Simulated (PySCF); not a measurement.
# C3H3Br: NMR shieldings, spin-spin couplings, relativistic core levels

Aim: compute the NMR shieldings, spin-spin couplings, relativistic core levels of C3H3Br (`C=C=CBr`).

Programs: PySCF 2.14.0, with routines of our own; each step states its level. All values are computed. Atoms count from 0.

## Step 1: The system as given

7 atoms, charge 0, multiplicity 1; geometry from: GFN2-xTB.

## Step 2: Geometry optimisation at PBE0-D3(BJ)/def2-SVP

The job: settings as JSON, then the geometry in Å.

```
{"job": {"xc": "PBE0", "basis": "def2-SVP", "d3": "d3bj", "grid": 1, "maxiter": 30, "shake": 0.01, "kind": "geom"}, "charge": 0, "multiplicity": 1}
C     -1.346930    -0.009900     0.018730
C     -0.086010    -0.120260     0.015930
C      1.188320    -0.213120     0.007130
Br     2.372460     1.313640    -0.281180
H     -1.948310    -0.108580    -0.898480
H     -1.920460     0.230070     0.916030
H      1.774890    -1.120950     0.171910
```

The run is started by

```
$ OMP_NUM_THREADS=1 python heavy_run.py task.json out
```

One launch serves the whole session: the jobs run in the order shown.

Output:

```text
step   0  E = -2689.36906324  max force = 0.065673
step   1  E = -2689.37097164  max force = 0.009969
step   2  E = -2689.37216597  max force = 0.009359
step   3  E = -2689.37364614  max force = 0.001866
step   4  E = -2689.37381250  max force = 0.000635
step   5  E = -2689.37382913  max force = 0.000548
step   6  E = -2689.37383131  max force = 0.000245
optimisation converged
```

Run time: 28 s. Hardware: 1 thread of Intel Xeon Platinum 8488C, shared host; peak memory 0.38 GiB.

The steps of the relaxation:

```
step  energy from step 0 (eV)  largest force component (eV/Å)
   0                   0.0000                          3.3770
   1                  -0.0519                          0.5126
   2                  -0.0844                          0.4813
   3                  -0.1247                          0.0960
   4                  -0.1292                          0.0327
   5                  -0.1297                          0.0282
   6                  -0.1297                          0.0126
```

Close pairs (by a distance rule), those that changed most:

```
  bond  before (Å)  after (Å)  change (Å)
C2–Br3       1.954      1.890      -0.063
 C0–C1       1.266      1.307      +0.041
 C1–C2       1.278      1.305      +0.027
 C0–H4       1.101      1.096      -0.006
 C0–H5       1.092      1.096      +0.004
 C2–H6       1.093      1.093      -0.001
```

The final coordinates are the input of the step that follows.

```
                         at the end point                 value
  point group (found at 0.08 Å tolerance)                    Cs
rotational constants (GHz, main isotopes)  28.565, 1.991, 1.886
                        dipole moment (D)                  1.56
```

## Step 3: NMR shieldings: PBE0/pcJ-1 Br:dyall-v2z, spin–orbit

The job: settings as JSON, then the geometry in Å.

```
{"job": {"kind": "hnmr", "xc": "PBE0", "basis": {"default": "pcJ-1", "Br": "dyall-v2z"}, "rel": "so"}, "charge": 0, "multiplicity": 1}
C     -1.359677     0.007783     0.205580
C     -0.064048    -0.077344     0.054194
C      1.228669    -0.168487    -0.098448
Br     2.230270     1.076400    -1.108313
H     -2.045004    -0.478250    -0.497575
H     -1.799148     0.566840     1.039021
H      1.832724    -0.964161     0.344427
```

Method: PBE0/pcJ-1 Br:dyall-v2z GIAO NMR shielding, X2C with spin-orbit coupling, screened-nuclear two-electron part, Gaussian nuclei, gas phase.

Output:

```text
spin-free SCF
coarse grid: 30288 points
cycle   1  E = -2721.9564854338  dE =  3.298e-01  |g| = 3.006e-01  |ddm| = 2.487e+00
cycle   2  E = -2721.9533017329  dE =  3.184e-03  |g| = 2.578e-01  |ddm| = 5.209e-01
cycle   3  E = -2721.9660819918  dE = -1.278e-02  |g| = 1.274e-01  |ddm| = 3.248e-01
cycle   4  E = -2721.9702378835  dE = -4.156e-03  |g| = 2.738e-02  |ddm| = 1.180e-01
cycle   5  E = -2721.9704198648  dE = -1.820e-04  |g| = 8.134e-03  |ddm| = 2.808e-02
cycle   6  E = -2721.9704362585  dE = -1.639e-05  |g| = 2.715e-03  |ddm| = 1.158e-02
cycle   7  E = -2721.9704375895  dE = -1.331e-06  |g| = 5.913e-04  |ddm| = 2.030e-03
final grid: 62816 points
cycle   8  E = -2721.9705872133  dE =  4.105e-08  |g| = 1.021e-03  |ddm| = 1.154e-03
cycle   9  E = -2721.9705868761  dE =  3.373e-07  |g| = 1.447e-03  |ddm| = 1.539e-03
cycle  10  E = -2721.9705873905  dE = -5.144e-07  |g| = 1.872e-04  |ddm| = 1.057e-03
cycle  11  E = -2721.9705873965  dE = -5.974e-09  |g| = 1.042e-04  |ddm| = 2.704e-04
cycle  12  E = -2721.9705873994  dE = -2.910e-09  |g| = 2.211e-05  |ddm| = 1.287e-04
converged SCF energy = -2721.9705873994
two-component SCF
cycle   1  E = -2721.9037765578  dE = -2.722e+03  |FDS-SDF| = 2.194e+01
cycle   2  E = -2722.0484931246  dE = -1.447e-01  |FDS-SDF| = 9.659e-02
cycle   3  E = -2722.0486329160  dE = -1.398e-04  |FDS-SDF| = 4.189e-03
cycle   4  E = -2722.0486451303  dE = -1.221e-05  |FDS-SDF| = 1.981e-03
cycle   5  E = -2722.0486469564  dE = -1.826e-06  |FDS-SDF| = 1.067e-03
cycle   6  E = -2722.0486477676  dE = -8.112e-07  |FDS-SDF| = 1.770e-04
cycle   7  E = -2722.0486478026  dE = -3.499e-08  |FDS-SDF| = 1.006e-04
cycle   8  E = -2722.0486478063  dE = -3.692e-09  |FDS-SDF| = 2.811e-05
converged, E = -2722.0486478063

Field gradients (au) and densities at the nuclei (bohr^-3)
atom        Vxx        Vyy        Vzz        centre      nuclear mean
  0 C     -0.0828    -0.1116     0.1944        125.829        125.827
  1 C      0.1811     0.1978    -0.3789        126.137        126.135
  2 C     -0.0560    -0.2357     0.2917        125.820        125.817
  3 Br    -4.0031    -4.5630     8.5661      40817.561      40757.808
  4 H     -0.1381    -0.1563     0.2944          0.462          0.462
  5 H     -0.1381    -0.1563     0.2944          0.462          0.462
  6 H     -0.1318    -0.1634     0.2952          0.461          0.461
without picture change
  3 Br                           8.8549                     66240.981

Core orbital energies (eV)
atom   shell        mean    spread
  3 Br 1s       -13364.769   0.000
  3 Br 2s        -1754.091   0.000
  3 Br 3s         -247.102   0.000
  3 Br 4s          -22.618   0.000
  3 Br 2p1/2     -1577.712   0.000
  3 Br 2p3/2     -1530.361   0.074
  3 Br 3p1/2      -185.398   0.000
  3 Br 3p3/2      -178.455   0.247
  3 Br 3d3/2       -71.473   0.276
  3 Br 3d5/2       -70.379   0.373

Shielding tensors (ppm)
atom      isotropic    diamagn.    paramagn.     s11        s22        s33       span
  0 C        96.84      256.39     -159.55       7.62     114.16     168.74     161.12
  1 C       -39.05      255.58     -294.62     -62.65     -53.50      -0.99      61.66
  2 C       105.36      250.93     -145.57      29.57     113.11     173.40     143.83
  3 Br     2476.63     2987.07     -510.44    2178.80    2191.08    3060.01     881.22
  4 H        26.32       29.01       -2.69      24.21      24.62      30.14       5.93
  5 H        26.33       29.03       -2.70      24.21      24.62      30.15       5.94
  6 H        25.39       28.43       -3.05      20.31      24.41      31.44      11.13
```

It took 85 s on 1 thread of Intel Xeon Platinum 8488C, shared host; peak memory 1.1 GiB.

From this job:

```
                       quantity       value
energy from spin-orbit coupling  -0.0781 Eh
```

The fields below are evaluated on a grid from the run's orbitals.

Frontier orbitals at PBE0/dyall-v2z+pcJ-1, with the share of their density that lies nearest to each atom:

```
orbital  energy (eV)                                    lies on
   HOMO        -7.17                 Br3 47 %; C1 24 %; C2 19 %
   LUMO        -1.01  Br3 27 %; C0, C1 about 22 % each; C2 14 %
```

ELF in a plane through or near 5 of the atoms.

Ten even steps from '0' (0.00) to '9' (1.00):
```
0000000000000000000000000000
0000000010000000000000000000
0000001233200000000000000000
0000024677530000000000000000
0001256788750000110000000000
0014653338740013442100000000
0026743655620046653100000000
0147853764411378765310000000
0147885237545579855530000000
0026777567248226571641000000
0014553244618355631641000000
0000000278237658876430000000
0000000899963467875320000000
0000003999960045664210000000
0000003999950013543100000000
0000000689610000110000000000
0000000001000000000000000000
0000000000000000000000000000
0000000000000000000000000000
0000000000000000000000000000
```
The map spans 10.0 Å across and 7.6 Å up, centred on the molecule. Atoms in the plane (x, y in Å): C0 (1.4, 0.1), C1 (0.1, -0.1), C2 (-1.2, -0.2), Br3 (-2.4, 1.2), H6 (-1.7, -1.2).

On the surface of density 0.002 e/bohr³ the electrostatic potential runs from -0.57 V near Br3 to 1.22 V near H6.

## Step 4: Spin-spin couplings: PBE0/pcJ-1 Br:dyall-v2z, spin–orbit

Settings changed since step 3:

```diff
@@ -1,2 +1,2 @@
-{"job": {"kind": "hnmr", "xc": "PBE0", "basis": {"default": "pcJ-1", "Br": "dyall-v2z"}, "rel": "so"}, "charge": 0, "multiplicity": 1}
+{"job": {"kind": "hj", "xc": "PBE0", "basis": {"default": "pcJ-1", "Br": "dyall-v2z"}, "rel": "so", "atoms": [3]}, "charge": 0, "multiplicity": 1}
 C     -1.359677     0.007783     0.205580
```

Method: PBE0/pcJ-1 Br:dyall-v2z indirect spin-spin coupling, X2C with spin-orbit coupling, screened-nuclear two-electron part, Gaussian nuclei, gas phase.

Output:

```text
spin-free SCF
coarse grid: 30288 points
cycle   1  E = -2721.9564854338  dE =  3.298e-01  |g| = 3.006e-01  |ddm| = 2.487e+00
cycle   2  E = -2721.9533017329  dE =  3.184e-03  |g| = 2.578e-01  |ddm| = 5.209e-01
cycle   3  E = -2721.9660819918  dE = -1.278e-02  |g| = 1.274e-01  |ddm| = 3.248e-01
cycle   4  E = -2721.9702378835  dE = -4.156e-03  |g| = 2.738e-02  |ddm| = 1.180e-01
cycle   5  E = -2721.9704198648  dE = -1.820e-04  |g| = 8.134e-03  |ddm| = 2.808e-02
cycle   6  E = -2721.9704362585  dE = -1.639e-05  |g| = 2.715e-03  |ddm| = 1.158e-02
cycle   7  E = -2721.9704375895  dE = -1.331e-06  |g| = 5.913e-04  |ddm| = 2.030e-03
final grid: 62816 points
cycle   8  E = -2721.9705872133  dE =  4.105e-08  |g| = 1.021e-03  |ddm| = 1.154e-03
cycle   9  E = -2721.9705868761  dE =  3.373e-07  |g| = 1.447e-03  |ddm| = 1.539e-03
cycle  10  E = -2721.9705873905  dE = -5.144e-07  |g| = 1.872e-04  |ddm| = 1.057e-03
cycle  11  E = -2721.9705873965  dE = -5.974e-09  |g| = 1.042e-04  |ddm| = 2.704e-04
cycle  12  E = -2721.9705873994  dE = -2.910e-09  |g| = 2.211e-05  |ddm| = 1.287e-04
converged SCF energy = -2721.9705873994
two-component SCF
cycle   1  E = -2721.9037765578  dE = -2.722e+03  |FDS-SDF| = 2.194e+01
cycle   2  E = -2722.0484931246  dE = -1.447e-01  |FDS-SDF| = 9.659e-02
cycle   3  E = -2722.0486329160  dE = -1.398e-04  |FDS-SDF| = 4.189e-03
cycle   4  E = -2722.0486451303  dE = -1.221e-05  |FDS-SDF| = 1.981e-03
cycle   5  E = -2722.0486469564  dE = -1.826e-06  |FDS-SDF| = 1.067e-03
cycle   6  E = -2722.0486477676  dE = -8.112e-07  |FDS-SDF| = 1.770e-04
cycle   7  E = -2722.0486478026  dE = -3.499e-08  |FDS-SDF| = 1.006e-04
cycle   8  E = -2722.0486478063  dE = -3.692e-09  |FDS-SDF| = 2.811e-05
converged, E = -2722.0486478063

Indirect spin-spin couplings
  i        j     bonds      J/Hz   K/1e19 T2/J   anisotropy/Hz
  3  79Br   0  13C    3        7.35        9.68        27.8
  3  79Br   1  13C    2       -1.92       -2.53       -86.6
  3  79Br   2  13C    1     -170.43     -224.39       146.9
  3  79Br   4   1H    4       -4.66       -1.54        27.2
  3  79Br   5   1H    4       -4.65       -1.54        27.1
  3  79Br   6   1H    2       39.44       13.06        41.4
```

Run time: 63 s. Hardware: 1 thread of Intel Xeon Platinum 8488C, shared host; peak memory 0.76 GiB.

Key values:

```
                       quantity       value
energy from spin-orbit coupling  -0.0781 Eh
```

## Step 5: Relativistic core levels: PBE0/pcJ-1 Br:dyall-v2z, spin–orbit

The job: settings as JSON, then the geometry in Å.

```
{"job": {"kind": "hxps", "xc": "PBE0", "basis": {"default": "pcJ-1", "Br": "dyall-v2z"}, "rel": "so", "holes": [[3, "3d"]]}, "charge": 0, "multiplicity": 1}
C     -1.359677     0.007783     0.205580
C     -0.064048    -0.077344     0.054194
C      1.228669    -0.168487    -0.098448
Br     2.230270     1.076400    -1.108313
H     -2.045004    -0.478250    -0.497575
H     -1.799148     0.566840     1.039021
H      1.832724    -0.964161     0.344427
```

Method: PBE0/pcJ-1 Br:dyall-v2z core ionisation, delta-SCF with one localised hole, X2C with spin-orbit coupling, screened-nuclear two-electron part, Gaussian nuclei, gas phase.

Output:

```text
spin-free SCF
coarse grid: 30288 points
cycle   1  E = -2721.9564854338  dE =  3.298e-01  |g| = 3.006e-01  |ddm| = 2.487e+00
cycle   2  E = -2721.9533017329  dE =  3.184e-03  |g| = 2.578e-01  |ddm| = 5.209e-01
cycle   3  E = -2721.9660819918  dE = -1.278e-02  |g| = 1.274e-01  |ddm| = 3.248e-01
cycle   4  E = -2721.9702378835  dE = -4.156e-03  |g| = 2.738e-02  |ddm| = 1.180e-01
cycle   5  E = -2721.9704198648  dE = -1.820e-04  |g| = 8.134e-03  |ddm| = 2.808e-02
cycle   6  E = -2721.9704362585  dE = -1.639e-05  |g| = 2.715e-03  |ddm| = 1.158e-02
cycle   7  E = -2721.9704375895  dE = -1.331e-06  |g| = 5.913e-04  |ddm| = 2.030e-03
final grid: 62816 points
cycle   8  E = -2721.9705872133  dE =  4.105e-08  |g| = 1.021e-03  |ddm| = 1.154e-03
cycle   9  E = -2721.9705868761  dE =  3.373e-07  |g| = 1.447e-03  |ddm| = 1.539e-03
cycle  10  E = -2721.9705873905  dE = -5.144e-07  |g| = 1.872e-04  |ddm| = 1.057e-03
cycle  11  E = -2721.9705873965  dE = -5.974e-09  |g| = 1.042e-04  |ddm| = 2.704e-04
cycle  12  E = -2721.9705873994  dE = -2.910e-09  |g| = 2.211e-05  |ddm| = 1.287e-04
converged SCF energy = -2721.9705873994
two-component SCF
cycle   1  E = -2721.9037765578  dE = -2.722e+03  |FDS-SDF| = 2.194e+01
cycle   2  E = -2722.0484931246  dE = -1.447e-01  |FDS-SDF| = 9.659e-02
cycle   3  E = -2722.0486329160  dE = -1.398e-04  |FDS-SDF| = 4.189e-03
cycle   4  E = -2722.0486451303  dE = -1.221e-05  |FDS-SDF| = 1.981e-03
cycle   5  E = -2722.0486469564  dE = -1.826e-06  |FDS-SDF| = 1.067e-03
cycle   6  E = -2722.0486477676  dE = -8.112e-07  |FDS-SDF| = 1.770e-04
cycle   7  E = -2722.0486478026  dE = -3.499e-08  |FDS-SDF| = 1.006e-04
cycle   8  E = -2722.0486478063  dE = -3.692e-09  |FDS-SDF| = 2.811e-05
converged, E = -2722.0486478063

Field gradients (au) and densities at the nuclei (bohr^-3)
atom        Vxx        Vyy        Vzz        centre      nuclear mean
  0 C     -0.0828    -0.1116     0.1944        125.829        125.827
  1 C      0.1811     0.1978    -0.3789        126.137        126.135
  2 C     -0.0560    -0.2357     0.2917        125.820        125.817
  3 Br    -4.0031    -4.5630     8.5661      40817.561      40757.808
  4 H     -0.1381    -0.1563     0.2944          0.462          0.462
  5 H     -0.1381    -0.1563     0.2944          0.462          0.462
  6 H     -0.1318    -0.1634     0.2952          0.461          0.461
without picture change
  3 Br                           8.8549                     66240.981

Core orbital energies (eV)
atom   shell        mean    spread
  3 Br 1s       -13364.769   0.000
  3 Br 2s        -1754.091   0.000
  3 Br 3s         -247.102   0.000
  3 Br 4s          -22.618   0.000
  3 Br 2p1/2     -1577.712   0.000
  3 Br 2p3/2     -1530.361   0.074
  3 Br 3p1/2      -185.398   0.000
  3 Br 3p3/2      -178.455   0.247
  3 Br 3d3/2       -71.473   0.276
  3 Br 3d5/2       -70.379   0.373

hole in 3d5/2 of atom 3
cycle   1  E = -2718.8913937478  dE = -2.719e+03  |FDS-SDF| = 2.203e+00
cycle   2  E = -2718.9703673961  dE = -7.897e-02  |FDS-SDF| = 2.223e+00
cycle   3  E = -2719.2516122122  dE = -2.812e-01  |FDS-SDF| = 1.942e-01
cycle   4  E = -2719.2530347798  dE = -1.423e-03  |FDS-SDF| = 1.545e-01
cycle   5  E = -2719.2591196102  dE = -6.085e-03  |FDS-SDF| = 1.515e-02
cycle   6  E = -2719.2591763747  dE = -5.676e-05  |FDS-SDF| = 6.415e-03
cycle   7  E = -2719.2591890518  dE = -1.268e-05  |FDS-SDF| = 1.981e-03
cycle   8  E = -2719.2591904020  dE = -1.350e-06  |FDS-SDF| = 8.216e-04
cycle   9  E = -2719.2591907975  dE = -3.955e-07  |FDS-SDF| = 2.546e-04
cycle  10  E = -2719.2591908553  dE = -5.784e-08  |FDS-SDF| = 1.033e-04
converged, E = -2719.2591908553

Core binding energies (eV)
atom   line    delta-SCF   -orbital   splitting
  3 Br 3d5/2      75.935      70.38     1.094
```

Wall time 50 s (1 thread of Intel Xeon Platinum 8488C, shared host); peak memory 0.89 GiB.

In short:

```
                       quantity       value
energy from spin-orbit coupling  -0.0781 Eh
```

## Step 6: NMR shieldings: PBE0/pcJ-1 Br:dyall-v2z, non-relativistic

The job: settings as JSON, then the geometry in Å.

```
{"job": {"kind": "hnmr", "xc": "PBE0", "basis": {"default": "pcJ-1", "Br": "dyall-v2z"}, "rel": "nr"}, "charge": 0, "multiplicity": 1}
C     -1.359677     0.007783     0.205580
C     -0.064048    -0.077344     0.054194
C      1.228669    -0.168487    -0.098448
Br     2.230270     1.076400    -1.108313
H     -2.045004    -0.478250    -0.497575
H     -1.799148     0.566840     1.039021
H      1.832724    -0.964161     0.344427
```

Level: PBE0/pcJ-1 Br:dyall-v2z GIAO NMR shielding, non-relativistic, Gaussian nuclei, gas phase.

Output:

```text
non-relativistic SCF
coarse grid: 30288 points
cycle   1  E = -2689.7385256956  dE = -2.098e+01  |g| = 2.220e+00  |ddm| = 2.565e+00
cycle   2  E = -2689.7377496736  dE =  7.760e-04  |g| = 9.170e-01  |ddm| = 5.245e-01
cycle   3  E = -2689.7513231369  dE = -1.357e-02  |g| = 4.847e-01  |ddm| = 5.403e-01
cycle   4  E = -2689.7734707435  dE = -2.215e-02  |g| = 1.462e-01  |ddm| = 3.768e-01
cycle   5  E = -2689.7791278130  dE = -5.657e-03  |g| = 2.190e-02  |ddm| = 1.257e-01
cycle   6  E = -2689.7791991304  dE = -7.132e-05  |g| = 7.232e-03  |ddm| = 3.094e-02
cycle   7  E = -2689.7792131253  dE = -1.399e-05  |g| = 2.132e-03  |ddm| = 9.823e-03
cycle   8  E = -2689.7792141723  dE = -1.047e-06  |g| = 4.735e-04  |ddm| = 1.940e-03
final grid: 62816 points
cycle   9  E = -2689.7792131549  dE =  5.230e-08  |g| = 6.742e-04  |ddm| = 1.204e-03
cycle  10  E = -2689.7792129898  dE =  1.651e-07  |g| = 1.056e-03  |ddm| = 1.257e-03
cycle  11  E = -2689.7792132684  dE = -2.786e-07  |g| = 1.051e-04  |ddm| = 7.382e-04
cycle  12  E = -2689.7792132713  dE = -2.935e-09  |g| = 1.919e-05  |ddm| = 1.306e-04
converged SCF energy = -2689.7792132713
check of the scalar solution
cycle   1  E = -2689.7792132713  dE = -2.690e+03  |FDS-SDF| = 1.919e-05
cycle   2  E = -2689.7792132713  dE =  3.683e-11  |FDS-SDF| = 2.336e-05
converged, E = -2689.7792132713

Field gradients (au) and densities at the nuclei (bohr^-3)
atom        Vxx        Vyy        Vzz        centre      nuclear mean
  0 C     -0.0831    -0.1118     0.1948        125.257        125.254
  1 C      0.1836     0.1958    -0.3794        125.564        125.562
  2 C     -0.0575    -0.2354     0.2930        125.244        125.242
  3 Br    -3.7529    -4.2818     8.0347      29275.655      29251.828
  4 H     -0.1382    -0.1564     0.2945          0.462          0.462
  5 H     -0.1382    -0.1564     0.2945          0.462          0.462
  6 H     -0.1316    -0.1636     0.2952          0.461          0.461

Core orbital energies (eV)
atom   shell        mean    spread
  3 Br 1s       -13148.424   0.000
  3 Br 2s        -1703.919   0.000
  3 Br 3s         -238.740   0.000
  3 Br 4s          -22.007   0.000
  3 Br 2p        -1534.377   0.111
  3 Br 3p         -178.972   0.378
  3 Br 3d          -72.495   0.411

Shielding tensors (ppm)
atom      isotropic    diamagn.    paramagn.     s11        s22        s33       span
  0 C        96.18      257.28     -161.10       6.26     114.27     168.02     161.76
  1 C       -41.12      256.42     -297.54     -63.78     -55.95      -3.62      60.16
  2 C        88.59      251.43     -162.84      18.70     100.66     146.42     127.72
  3 Br     2166.60     3122.97     -956.37    1834.82    1840.71    2824.26     989.44
  4 H        25.92       28.99       -3.07      24.09      24.38      29.30       5.22
  5 H        25.93       29.01       -3.08      24.10      24.37      29.32       5.21
  6 H        25.38       28.36       -2.98      20.19      24.49      31.46      11.27
```

Wall time 24 s (1 thread of Intel Xeon Platinum 8488C, shared host); peak memory 0.9 GiB.

## Step 7: Spin-spin couplings: PBE0/pcJ-1 Br:dyall-v2z, non-relativistic

Settings changed since step 6:

```diff
@@ -1,2 +1,2 @@
-{"job": {"kind": "hnmr", "xc": "PBE0", "basis": {"default": "pcJ-1", "Br": "dyall-v2z"}, "rel": "nr"}, "charge": 0, "multiplicity": 1}
+{"job": {"kind": "hj", "xc": "PBE0", "basis": {"default": "pcJ-1", "Br": "dyall-v2z"}, "rel": "nr", "atoms": [3]}, "charge": 0, "multiplicity": 1}
 C     -1.359677     0.007783     0.205580
```

Method: PBE0/pcJ-1 Br:dyall-v2z indirect spin-spin coupling, non-relativistic, Gaussian nuclei, gas phase.

Output:

```text
non-relativistic SCF
coarse grid: 30288 points
cycle   1  E = -2689.7385256956  dE = -2.098e+01  |g| = 2.220e+00  |ddm| = 2.565e+00
cycle   2  E = -2689.7377496736  dE =  7.760e-04  |g| = 9.170e-01  |ddm| = 5.245e-01
cycle   3  E = -2689.7513231369  dE = -1.357e-02  |g| = 4.847e-01  |ddm| = 5.403e-01
cycle   4  E = -2689.7734707435  dE = -2.215e-02  |g| = 1.462e-01  |ddm| = 3.768e-01
cycle   5  E = -2689.7791278130  dE = -5.657e-03  |g| = 2.190e-02  |ddm| = 1.257e-01
cycle   6  E = -2689.7791991304  dE = -7.132e-05  |g| = 7.232e-03  |ddm| = 3.094e-02
cycle   7  E = -2689.7792131253  dE = -1.399e-05  |g| = 2.132e-03  |ddm| = 9.823e-03
cycle   8  E = -2689.7792141723  dE = -1.047e-06  |g| = 4.735e-04  |ddm| = 1.940e-03
final grid: 62816 points
cycle   9  E = -2689.7792131549  dE =  5.230e-08  |g| = 6.742e-04  |ddm| = 1.204e-03
cycle  10  E = -2689.7792129898  dE =  1.651e-07  |g| = 1.056e-03  |ddm| = 1.257e-03
cycle  11  E = -2689.7792132684  dE = -2.786e-07  |g| = 1.051e-04  |ddm| = 7.382e-04
cycle  12  E = -2689.7792132713  dE = -2.935e-09  |g| = 1.919e-05  |ddm| = 1.306e-04
converged SCF energy = -2689.7792132713
two-component SCF
cycle   1  E = -2689.7792132713  dE = -2.690e+03  |FDS-SDF| = 1.919e-05
cycle   2  E = -2689.7792132713  dE =  3.365e-11  |FDS-SDF| = 2.336e-05
converged, E = -2689.7792132713

Indirect spin-spin couplings
  i        j     bonds      J/Hz   K/1e19 T2/J   anisotropy/Hz
  3  79Br   0  13C    3        6.79        8.94        29.8
  3  79Br   1  13C    2        0.11        0.14       -84.3
  3  79Br   2  13C    1     -161.11     -212.12       193.0
  3  79Br   4   1H    4       -3.72       -1.23       -28.8
  3  79Br   5   1H    4       -3.71       -1.23       -28.7
  3  79Br   6   1H    2       38.52       12.76       -39.0
```

Run time: 42 s. Hardware: 1 thread of Intel Xeon Platinum 8488C, shared host; peak memory 0.7 GiB.

(Part 1 of 2 ends here.)
